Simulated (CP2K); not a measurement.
# InF (SMILES [F][In]) at GFN1-xTB

Aim: the energy change on altering one bond length of InF at GFN1-xTB, from 2 runs. 

Program for the calculation: CP2K 2026.2.

4 further runs of the same task are left out: 1 that didn't finish, 3 set aside as unsound or not needed.

## Step 1: Starting point

The species is InF (2 atoms), meant as a singlet with charge 0. As SMILES, `[F][In]`. The coordinates come from a PBE0-D4/def2-TZVP relaxation.

Bond lengths: F1–In2 1.994 Å.

## Step 2: A single-point energy at GFN1-xTB

The input, gas.inp:

```
&GLOBAL
    PROJECT_NAME gas
    RUN_TYPE ENERGY
    PRINT_LEVEL MEDIUM
&END GLOBAL

&FORCE_EVAL
    METHOD Quickstep
    &DFT
        CHARGE 0
        MULTIPLICITY 1
        &QS
            METHOD XTB
            EPS_DEFAULT 1.0E-10
            &XTB
                GFN_TYPE 1
                CHECK_ATOMIC_CHARGES F
            &END XTB
        &END QS
        ! cluster boundary conditions
        &POISSON
            PERIODIC NONE
            POISSON_SOLVER ANALYTIC
        &END POISSON
        ! SCF settings
        &SCF
            SCF_GUESS ATOMIC
            EPS_SCF 1.0E-07
            MAX_SCF 150
            ADDED_MOS 4
            &DIAGONALIZATION
                ALGORITHM STANDARD
            &END DIAGONALIZATION
            &MIXING
                METHOD BROYDEN_MIXING
                ALPHA 0.2
                NBUFFER 8
            &END MIXING
            &SMEAR ON
                METHOD FERMI_DIRAC
                ELECTRONIC_TEMPERATURE [K] 300
            &END SMEAR
        &END SCF
        &PRINT
            &MOMENTS
                PERIODIC F
                REFERENCE COM
                MAX_MOMENT 1
            &END MOMENTS
            &MO ON
                ENERGIES T
                OCCUPATION_NUMBERS T
                NDIGITS 6
                &EACH
                    QS_SCF 0
                &END EACH
                ADD_LAST NUMERIC
            &END MO
            &HIRSHFELD OFF
            &END HIRSHFELD
        &END PRINT
    &END DFT
    &SUBSYS
        &CELL
            ABC [angstrom] 12 12 14
            PERIODIC NONE
        &END CELL
        &COORD
            F      6.000000     6.000000     6.003165
            In     6.000000     6.000000     7.996835
        &END COORD
    &END SUBSYS
&END FORCE_EVAL
```

The run is started by

```bash
OMP_NUM_THREADS=1 cp2k.psmp gas.inp > gas.out
```

Log:

```text
CP2K| version string:                                       CP2K version 2026.2
[...]
 GLOBAL| Method name                                                        CP2K
[...]
 GLOBAL| Run type                                                         ENERGY
[...]
                             - Atoms:                                          2
[...]
                             - Spherical basis functions:                     13
[...]
 Number of electrons:                                                         10
[...]
     1 NoMix/Diag. 0.20E+00    0.0     0.43823687        -6.6812153132 -6.68E+00
[...]
    16 Broy./Diag. 0.20E+00    0.0     3.2926E-09        -6.7370776516  1.87E-07
  *** SCF run converged in    16 steps ***
[...]
  Fermi energy:                                                -0.17909628556744
[...]
 TB_DIPOLE| Moment [Debye]          0.00000000       0.00000000       4.83935342
 TB_DIPOLE| Derivative [a.u.]       0.00000000       0.00000000       0.00000000
[...]
 ENERGY| Total FORCE_EVAL ( QS ) energy [hartree]             -6.737077651621092
[...]
```

Wall time 1 s (1 thread of Intel Xeon Platinum 8488C (Sapphire Rapids), shared host); peak memory 0.2 GiB.

## Step 3: The distorted shape at the same level

The input, run.inp:

```
&GLOBAL
    PROJECT run
    RUN_TYPE ENERGY
    PRINT_LEVEL MEDIUM
&END GLOBAL

&FORCE_EVAL
    METHOD QS
    &DFT
        &QS
            METHOD XTB
            EPS_DEFAULT 1.0E-10
            &XTB
                GFN_TYPE 1
                CHECK_ATOMIC_CHARGES F
            &END XTB
        &END QS
        &POISSON
            PERIODIC NONE
            POISSON_SOLVER ANALYTIC
        &END POISSON
        &SCF
            SCF_GUESS ATOMIC
            EPS_SCF 1.0E-07
            MAX_SCF 150
            ADDED_MOS 4
            &DIAGONALIZATION
                ALGORITHM STANDARD
            &END DIAGONALIZATION
            &MIXING
                METHOD BROYDEN_MIXING
                ALPHA 0.2
                NBUFFER 8
            &END MIXING
            &SMEAR ON
                METHOD FERMI_DIRAC
                ELECTRONIC_TEMPERATURE [K] 300
            &END SMEAR
        &END SCF
        &PRINT
            &MOMENTS
                PERIODIC F
                REFERENCE COM
                MAX_MOMENT 1
            &END MOMENTS
            &MO ON
                ENERGIES T
                OCCUPATION_NUMBERS T
                NDIGITS 6
                &EACH
                    QS_SCF 0
                &END EACH
                ADD_LAST NUMERIC
            &END MO
            &HIRSHFELD OFF
            &END HIRSHFELD
        &END PRINT
    &END DFT
    &SUBSYS
        &CELL
            ABC 12 12 14.6
            PERIODIC NONE
        &END CELL
        &COORD
            F      6.000000     6.000000     6.004100
            In     6.000000     6.000000     8.595900
        &END COORD
    &END SUBSYS
&END FORCE_EVAL
```

The run is started by

```bash
OMP_NUM_THREADS=1 cp2k.psmp -i run.inp -o run.out
```

Log:

```text
CP2K| version string:                                       CP2K version 2026.2
[...]
 GLOBAL| Method name                                                        CP2K
[...]
 GLOBAL| Run type                                                         ENERGY
[...]
                             - Atoms:                                          2
[...]
                             - Spherical basis functions:                     13
[...]
 Number of electrons:                                                         10
[...]
     1 NoMix/Diag. 0.20E+00    0.0     0.74520659        -6.6528200293 -6.65E+00
[...]
 *** WARNING in qs_mo_occupation.F:754 :: Fermi-Dirac smearing includes ***
 *** the last MO => Add more MOs for proper smearing.                   ***
[...]
 *** WARNING in qs_mo_occupation.F:754 :: Fermi-Dirac smearing includes ***
 *** the last MO => Add more MOs for proper smearing.                   ***
[...]
    21 Broy./Diag. 0.20E+00    0.0     0.00000002        -6.7143619551  1.93E-06
  *** SCF run converged in    21 steps ***
[...]
  Fermi energy:                                                -0.19866456378095
[...]
 TB_DIPOLE| Moment [Debye]          0.00000000       0.00000000       7.41784846
 TB_DIPOLE| Derivative [a.u.]       0.00000000       0.00000000       0.00000000
[...]
 ENERGY| Total FORCE_EVAL ( QS ) energy [hartree]             -6.714361955083957
[...]
```

Wall time 1.1 s (1 thread of Intel Xeon Platinum 8488C (Sapphire Rapids), shared host); peak memory 0.2 GiB.

## Step 4: Summary of results

At GFN1-xTB:

```
                                                          quantity         value
                                         first shape: total energy   -6.73708 Eh
            first shape: dipole moment (from atomic charges alone)        4.84 D
                                          first shape: HOMO energy     -10.69 eV
                                          first shape: LUMO energy      -3.93 eV
                                        first shape: HOMO–LUMO gap       6.75 eV
                                    first shape: dispersion energy  -0.46 kJ/mol
                                     distorted shape: total energy   -6.71436 Eh
        distorted shape: dipole moment (from atomic charges alone)        7.42 D
                                      distorted shape: HOMO energy      -9.81 eV
                                      distorted shape: LUMO energy      -4.47 eV
                                    distorted shape: HOMO–LUMO gap       5.33 eV
                                distorted shape: dispersion energy  -0.53 kJ/mol
energy change with the F1–In2 bond stretched from 1.994 to 2.592 Å      0.618 eV
```

**Reading.** With the F1–In2 bond stretched from 1.994 to 2.592 Å the energy rises by 0.62 eV (59.6 kJ/mol). The first shape isn't relaxed at this level, so the change isn't measured from a minimum. The dipole (first shape) comes from point charges on the atoms alone, without atomic dipoles, so it is partial. The dipole (distorted shape) comes from point charges on the atoms alone, without atomic dipoles, so it is partial.
